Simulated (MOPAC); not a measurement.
# CH4BrFHfO (SMILES [CH3][Hf]([OH])([F])[Br]): PM6

What is the vertical ionisation energy of CH4BrFHfO at PM6? 

Program for the calculation: MOPAC 23.2.5.

1 further run of the same task is left out (set aside as unsound or not needed).

### Step 1. Starting point

CH4BrFHfO: 9 atoms, total charge 0, spin state singlet. As SMILES, `[CH3][Hf]([OH])([F])[Br]`. Geometry: optimised at PM6. This is one conformer, not always the lowest.

Bond lengths: C1–Hf2 2.096 Å, Hf2–O3 1.838 Å, Hf2–F4 1.872 Å, Hf2–Br5 2.365 Å, C1–H6 1.185 Å, C1–H7 1.181 Å, C1–H8 1.171 Å, O3–H9 0.998 Å. Some angles: C1–Hf2–O3 106.6°, C1–Hf2–F4 100.7°, C1–Hf2–Br5 115.6°, O3–Hf2–F4 104.0°, O3–Hf2–Br5 117.1°, F4–Hf2–Br5 110.9°, Hf2–C1–H6 111.8°, Hf2–C1–H7 114.0°, Hf2–C1–H8 116.7°, Hf2–O3–H9 178.8°.

### Step 2. Vibrational wavenumbers at PM6

File mol.mop:

```
PM6 SINGLET THERMO(298,398,100) FORCE AUX(PRECISION=6) THREADS=1
PM6 frequencies
[CH3][Hf]([OH])([F])[Br]
C -0.750451 1 -0.348404 1 1.051319 1
Hf 0.115502 1 0.053931 1 -0.814596 1
O 1.859900 1 0.535191 1 -0.490808 1
F 0.246368 1 -1.676279 1 -1.517725 1
Br -1.142648 1 1.454927 1 -2.245257 1
H -1.854816 1 -0.764371 1 0.943814 1
H -0.182466 1 -1.173668 1 1.677075 1
H -0.843586 1 0.553055 1 1.793004 1
H 2.812867 1 0.775548 1 -0.315080 1
```

On the command line:

```bash
$ mopac mol.mop
```

mol.out:

```text
MOPAC v23.2.5
PM6 CALCULATION RESULTS

 *  PM6        - The PM6 Hamiltonian to be used
 *  SINGLET    - SPIN STATE DEFINED AS A SINGLET
 *  FORCE      - FORCE CALCULATION SPECIFIED
 *  THREADS=1  - MULTI-THREADING NOT USED
 *  AUX        - OUTPUT AUXILIARY INFORMATION
 *  THERMO     - THERMODYNAMIC QUANTITIES TO BE CALCULATED
PM6 SINGLET THERMO(298,398,100) FORCE AUX(PRECISION=6) THREADS=1
 PM6 frequencies
 [CH3][Hf]([OH])([F])[Br]
   ATOM   CHEMICAL          X               Y               Z
  NUMBER   SYMBOL      (ANGSTROMS)     (ANGSTROMS)     (ANGSTROMS)

     1       C         -0.75045100  *  -0.34840400  *   1.05131900  *
     2      Hf          0.11550200  *   0.05393100  *  -0.81459600  *
     3       O          1.85990000  *   0.53519100  *  -0.49080800  *
[... 5 lines of this table left out ...]
     9       H          2.81286700  *   0.77554800  *  -0.31508000  *

          CARTESIAN COORDINATES

    NO.       ATOM           X           Y           Z

     1         C         -0.7505     -0.3484      1.0513
     2        Hf          0.1155      0.0539     -0.8146
     3         O          1.8599      0.5352     -0.4908
[... 5 lines of this table left out ...]
     9         H          2.8129      0.7755     -0.3151

           Empirical Formula: C H4 O Hf F Br  =     9 atoms

      MOLECULAR POINT GROUP   :   C1

 SINGLET STATE CALCULATION

      RHF CALCULATION, NO. OF DOUBLY OCCUPIED LEVELS = 16

          HEAT OF FORMATION =    -244.112022 KCALS/MOLE

          CARTESIAN COORDINATE DERIVATIVES

   NUMBER  ATOM         X            Y            Z

     1       C      0.009768     0.000474    -0.000336
     2      Hf      0.011699    -0.012790     0.004803
     3       O      0.001472     0.001036     0.002455
[... 5 lines of this table left out ...]
     9       H      0.000619     0.009705    -0.005714

 DIPOLE           X         Y         Z       TOTAL
 POINT-CHG.    -2.933     2.111    -1.919     4.091
 HYBRID         0.240     0.180     0.680     0.744
 SUM           -2.693     2.291    -1.238     3.746

          GRADIENT NORM =   0.03892

          MOLECULAR WEIGHT =  309.43

          ROTATIONAL CONSTANTS IN CM(-1)

          A =    0.10015305   B =    0.03412078   C =    0.03363923

           PRINCIPAL MOMENTS OF INERTIA IN UNITS OF 10**(-40)*GRAM-CM**2

          A =      279.4997   B =      820.4019   C =      832.1459

          ORIENTATION OF MOLECULE IN FORCE CALCULATION

    NO.       ATOM         X         Y         Z

     1          C      -2.3047    0.3050    0.3008
     2         Hf      -0.2087    0.3050    0.3008
     3          O       0.3161    2.0668    0.3008
[... 5 lines of this table left out ...]
     9          H       0.5996    3.0239    0.3225

    FIRST DERIVATIVES WILL BE USED IN THE CALCULATION OF SECOND DERIVATIVES

          ESTIMATED TIME TO COMPLETE CALCULATION =        0.84 SECONDS

    FOR POINT-GROUP C1   THERE ARE   1 UNIQUE SYMMETRY FUNCTIONS.

 STEP:   1 TIME =     0.01 SECS, INTEGRAL =      0.01 TIME LEFT: 172799.98
 STEP:   2 TIME =     0.01 SECS, INTEGRAL =      0.02 TIME LEFT: 172799.97
 STEP:   3 TIME =     0.01 SECS, INTEGRAL =      0.02 TIME LEFT: 172799.96
 STEP:   4 TIME =     0.01 SECS, INTEGRAL =      0.03 TIME LEFT: 172799.95
 STEP:   5 TIME =     0.01 SECS, INTEGRAL =      0.04 TIME LEFT: 172799.95
 STEP:   6 TIME =     0.00 SECS, INTEGRAL =      0.04 TIME LEFT: 172799.95
 STEP:   7 TIME =     0.01 SECS, INTEGRAL =      0.05 TIME LEFT: 172799.94
 STEP:   8 TIME =     0.00 SECS, INTEGRAL =      0.05 TIME LEFT: 172799.94
 STEP:   9 TIME =     0.00 SECS, INTEGRAL =      0.05 TIME LEFT: 172799.94
 STEP:  10 TIME =     0.00 SECS, INTEGRAL =      0.05 TIME LEFT: 172799.94
 STEP:  11 TIME =     0.00 SECS, INTEGRAL =      0.05 TIME LEFT: 172799.94
 STEP:  12 TIME =     0.00 SECS, INTEGRAL =      0.05 TIME LEFT: 172799.94
 STEP:  13 TIME =     0.01 SECS, INTEGRAL =      0.05 TIME LEFT: 172799.93
 STEP:  14 TIME =     0.00 SECS, INTEGRAL =      0.05 TIME LEFT: 172799.93
 STEP:  15 TIME =     0.00 SECS, INTEGRAL =      0.05 TIME LEFT: 172799.93
 STEP:  16 TIME =     0.01 SECS, INTEGRAL =      0.06 TIME LEFT: 172799.92
 STEP:  17 TIME =     0.01 SECS, INTEGRAL =      0.07 TIME LEFT: 172799.91
 STEP:  18 TIME =     0.01 SECS, INTEGRAL =      0.08 TIME LEFT: 172799.91
 STEP:  19 TIME =     0.01 SECS, INTEGRAL =      0.09 TIME LEFT: 172799.90
 STEP:  20 TIME =     0.01 SECS, INTEGRAL =      0.09 TIME LEFT: 172799.89
 STEP:  21 TIME =     0.01 SECS, INTEGRAL =      0.10 TIME LEFT: 172799.88
 STEP:  22 TIME =     0.01 SECS, INTEGRAL =      0.11 TIME LEFT: 172799.88
 STEP:  23 TIME =     0.01 SECS, INTEGRAL =      0.12 TIME LEFT: 172799.87
 STEP:  24 TIME =     0.01 SECS, INTEGRAL =      0.12 TIME LEFT: 172799.86
 STEP:  25 TIME =     0.01 SECS, INTEGRAL =      0.13 TIME LEFT: 172799.85
 STEP:  26 TIME =     0.01 SECS, INTEGRAL =      0.14 TIME LEFT: 172799.84
 STEP:  27 TIME =     0.01 SECS, INTEGRAL =      0.15 TIME LEFT: 172799.84

(To convert to Hartree/Bohr^2, multiply by (10^(-21) x N x a0^2)/(4.184 x 627.51) =  0.0642)

           FORCE MATRIX IN MILLIDYNES/ANGSTROM

                  C  1      Hf  2       O  3       F  4      Br  5       H  6
 ------------------------------------------------------------------------------
     C    1   7.174400
    Hf    2   0.929713   9.221995
     O    3   0.245984   4.022882   6.669858
     F    4   0.274475   4.498769   0.244682   4.654034
[... 4 lines of this table left out ...]
     H    9   0.085120   1.190052   2.612516   0.051799   0.029331   0.023773

[... 6 lines left out ...]
          HEAT OF FORMATION =    -244.112022 KCALS/MOLE
[... 35 lines left out ...]
           MASS-WEIGHTED COORDINATE ANALYSIS (NORMAL COORDINATES)
[... 35 lines left out ...]
 TRANSITION DIPOLE   0.1491         C 1 -- H 7         +25.5% (452.6%)     34.7%
[... 7 lines left out ...]
 TRANSITION DIPOLE   0.1860         C 1 -- H 7         +19.4% (258.9%)     90.1%
[... 7 lines left out ...]
 TRANSITION DIPOLE   0.0981         C 1 -- H 8         +28.3% (397.7%)      4.3%
[... 7 lines left out ...]
 TRANSITION DIPOLE   1.2807         C 1 -- H 8         +21.6% (136.3%)     20.4%
[... 7 lines left out ...]
 TRANSITION DIPOLE   0.3137         C 1 -- H 7         +22.8% (214.7%)     35.3%
[... 7 lines left out ...]
 TRANSITION DIPOLE   0.2825         C 1 -- H 7         +23.9% (201.1%)     33.1%
[... 7 lines left out ...]
 TRANSITION DIPOLE   1.6410         Hf2 -- O 3         +18.8% ( 77.8%)      4.9%
[... 7 lines left out ...]
 TRANSITION DIPOLE   2.1909         C 1 -- H 6         +23.9% (112.1%)     16.0%
[... 7 lines left out ...]
 TRANSITION DIPOLE   0.9465         C 1 -- H 8         +11.2% ( 38.7%)     32.6%
[... 5 lines left out ...]
 VIBRATION         10   10A          ATOM PAIR     ENERGY CONTRIBUTION    RADIAL
 FREQUENCY           717.86         Hf2 -- O 3         +38.1% ( 91.2%)     98.0%
 TRANSITION DIPOLE   0.8287         O 3 -- H 9         +30.5% ( 81.5%)     68.1%
 TRAVEL (Ang.)       0.1306         C 1 -- H 6         +12.0% ( 51.2%)     23.1%
 REDUCED MASS        5.5040         C 1 -- H 7         +10.6% ( 48.2%)      8.1%
 EFFECTIVE MASS     16.1183
 FORCE CONSTANT      1.6711

 VIBRATION         11   11A          ATOM PAIR     ENERGY CONTRIBUTION    RADIAL
 FREQUENCY           733.90         C 1 -- H 8         +27.5% ( 66.7%)     14.7%
 TRANSITION DIPOLE   0.4445         O 3 -- H 9         +26.2% ( 65.0%)      1.4%
 TRAVEL (Ang.)       0.4349         C 1 -- H 7         +22.8% ( 60.8%)     14.0%
 REDUCED MASS        0.4859         C 1 -- H 6         +10.8% ( 41.9%)      0.2%
 EFFECTIVE MASS      4.8611
 FORCE CONSTANT      0.1542

 VIBRATION         12   12A          ATOM PAIR     ENERGY CONTRIBUTION    RADIAL
 FREQUENCY           743.10         O 3 -- H 9         +44.0% ( 80.5%)     12.1%
 TRANSITION DIPOLE   1.2152         Hf2 -- O 3         +15.7% ( 48.2%)     74.4%
 TRAVEL (Ang.)       0.2860         C 1 -- H 7         +14.5% ( 46.1%)     17.8%
 REDUCED MASS        1.1096         C 1 -- H 8         +12.5% ( 43.0%)     10.8%
 EFFECTIVE MASS      7.6958
 FORCE CONSTANT      0.3610

 VIBRATION         13   13A          ATOM PAIR     ENERGY CONTRIBUTION    RADIAL
 FREQUENCY           749.38         O 3 -- H 9         +70.9% ( 91.4%)      0.6%
 TRANSITION DIPOLE   1.2110         C 1 -- H 8         +10.9% ( 35.8%)     13.8%
 TRAVEL (Ang.)       0.3477         C 1 -- H 6          +7.9% ( 30.6%)     10.7%
 REDUCED MASS        0.7442         C 1 -- H 7          +3.5% ( 20.2%)      3.7%
 EFFECTIVE MASS      3.2195
 FORCE CONSTANT      0.2462

 VIBRATION         14   14A          ATOM PAIR     ENERGY CONTRIBUTION    RADIAL
 FREQUENCY           817.69         C 1 -- H 6         +31.3% ( 73.1%)     20.7%
 TRANSITION DIPOLE   1.0032         C 1 -- H 7         +18.1% ( 55.6%)      7.7%
 TRAVEL (Ang.)       0.3071         C 1 -- H 8         +17.3% ( 54.3%)      5.3%
 REDUCED MASS        0.8742         O 3 -- H 9         +14.8% ( 50.3%)     25.1%
 EFFECTIVE MASS      6.8449
 FORCE CONSTANT      0.3444

 VIBRATION         15   15A          ATOM PAIR     ENERGY CONTRIBUTION    RADIAL
 FREQUENCY          1145.71         C 1 -- H 6         +50.6% ( 61.0%)      0.4%
 TRANSITION DIPOLE   0.5661         C 1 -- H 7         +34.9% ( 50.7%)      3.0%
 TRAVEL (Ang.)       0.3687         C 1 -- H 8         +10.2% ( 27.4%)     33.1%
 REDUCED MASS        0.4329         C 1 -- Hf2          +4.3% ( 17.8%)      0.0%
 EFFECTIVE MASS      1.5304
 FORCE CONSTANT      0.3348

 VIBRATION         16   16A          ATOM PAIR     ENERGY CONTRIBUTION    RADIAL
 FREQUENCY          1157.58         C 1 -- H 8         +52.5% ( 60.9%)      0.2%
 TRANSITION DIPOLE   0.5211         C 1 -- H 7         +32.9% ( 48.2%)      3.2%
 TRAVEL (Ang.)       0.3697         C 1 -- H 6         +11.1% ( 28.0%)     18.0%
 REDUCED MASS        0.4262         C 1 -- Hf2          +3.6% ( 15.9%)      3.1%
 EFFECTIVE MASS      1.4314
 FORCE CONSTANT      0.3365

 VIBRATION         17   17A          ATOM PAIR     ENERGY CONTRIBUTION    RADIAL
 FREQUENCY          1222.56         C 1 -- H 6         +39.1% ( 55.1%)      0.5%
 TRANSITION DIPOLE   0.1128         C 1 -- H 8         +28.8% ( 47.3%)      1.2%
 TRAVEL (Ang.)       0.3762         C 1 -- H 7         +27.9% ( 46.6%)      0.4%
 REDUCED MASS        0.3898         C 1 -- Hf2          +4.0% ( 17.7%)     99.3%
 EFFECTIVE MASS      1.6803
 FORCE CONSTANT      0.3432

 VIBRATION         18   18A          ATOM PAIR     ENERGY CONTRIBUTION    RADIAL
 FREQUENCY          2534.48         C 1 -- H 6         +66.6% ( 83.3%)     99.4%
 TRANSITION DIPOLE   0.6717         C 1 -- H 7         +31.4% ( 57.2%)     95.9%
 TRAVEL (Ang.)       0.2215         C 1 -- H 8          +1.1% ( 10.7%)     19.4%
 REDUCED MASS        0.5425         C 1 -- Hf2          +0.6% (  7.9%)      0.0%
 EFFECTIVE MASS      1.3625
 FORCE CONSTANT      2.0531

 VIBRATION         19   19A          ATOM PAIR     ENERGY CONTRIBUTION    RADIAL
 FREQUENCY          2539.09         O 3 -- H 9         +98.4% ( 99.4%)    100.0%
 TRANSITION DIPOLE   1.9829         C 1 -- H 7          +1.1% ( 10.7%)     99.8%
 TRAVEL (Ang.)       0.1685         Hf2 -- O 3          +0.3% (  5.9%)     99.9%
 REDUCED MASS        0.9353
 EFFECTIVE MASS      1.2498
 FORCE CONSTANT      3.5527

 VIBRATION         20   20A          ATOM PAIR     ENERGY CONTRIBUTION    RADIAL
 FREQUENCY          2550.33         C 1 -- H 8         +42.5% ( 66.5%)     99.3%
 TRANSITION DIPOLE   0.5843         C 1 -- H 7         +41.2% ( 65.4%)     96.1%
 TRAVEL (Ang.)       0.2644         C 1 -- H 6         +14.9% ( 39.4%)     84.2%
 REDUCED MASS        0.3782         O 3 -- H 9          +0.8% (  8.9%)    100.0%
 EFFECTIVE MASS      1.3534
 FORCE CONSTANT      1.4494

 VIBRATION         21   21A          ATOM PAIR     ENERGY CONTRIBUTION    RADIAL
 FREQUENCY          2610.03         C 1 -- H 8         +58.1% ( 74.2%)     97.5%
 TRANSITION DIPOLE   1.2080         C 1 -- H 7         +25.2% ( 48.8%)     91.5%
 TRAVEL (Ang.)       0.2513         C 1 -- H 6         +16.4% ( 39.4%)     86.4%
 REDUCED MASS        0.4090         C 1 -- Hf2          +0.2% (  4.1%)     77.4%
 EFFECTIVE MASS      1.1378
 FORCE CONSTANT      1.6416

      SYMMETRY NUMBER FOR POINT-GROUP C1  =  1

          SYSTEM IS A GROUND STATE

 [CH3][Hf]([OH])([F])[Br]
 PM6 frequencies

          MOLECULE IS NOT LINEAR

          THERE ARE 21 GENUINE VIBRATIONS IN THIS SYSTEM
          THIS THERMODYNAMICS CALCULATION IS LIMITED TO
          MOLECULES WHICH HAVE NO INTERNAL ROTATIONS

                    CALCULATED THERMODYNAMIC PROPERTIES
                                          *
   TEMP. (K)   PARTITION FUNCTION   H.O.F.    ENTHALPY  HEAT CAPACITY ENTROPY
                                   KCAL/MOL   CAL/MOLE    CAL/K/MOL  CAL/K/MOL

 298.00  VIB.     0.2542D+03                  3448.1889    19.7786    22.5767
         ROT.     0.4928D+06                   888.2803     2.9808    29.0287
         INT.     0.1253D+09                  4336.4692    22.7594    51.6054
[... 13 lines of this table left out ...]
         TOT.                     -241.143    8786.1115    31.4807   103.2536

   *: NOTE: HEATS OF FORMATION ARE RELATIVE TO THE
            ELEMENTS IN THEIR STANDARD STATE AT 298K
              (=  Standard Enthalpy of Formation).

            Hvib:  Zero-point energy is not included.
                   frequencies of less than zero cm-1 are not included.
            Hrot = (3/2)RT
            Htra = (3/2)RT + pV = (5/2)RT

            Heat capacity is Cp, not Cv

           FORCE CONSTANT IN CARTESIAN COORDINATES (Millidynes/A)

    ATOM   CHEMICAL       X               Y               Z
   NUMBER   SYMBOL  FORCE CONSTANT  FORCE CONSTANT  FORCE CONSTANT

      1       C        3.519009        4.445959        4.391334
      2      Hf        3.697635        6.485466        5.106788
      3       O        1.180614        6.092728        0.704288
[... 5 lines of this table left out ...]
      9       H        0.580066        3.433554        0.292122

 *                    *
 * JOB ENDED NORMALLY *
 *                    *

 TOTAL JOB TIME:             0.23 SECONDS

 == MOPAC DONE ==
```

Wall time 0.26 s (1 thread of Arm Neoverse V2, shared host).

(Continued in part 2 of 2.)
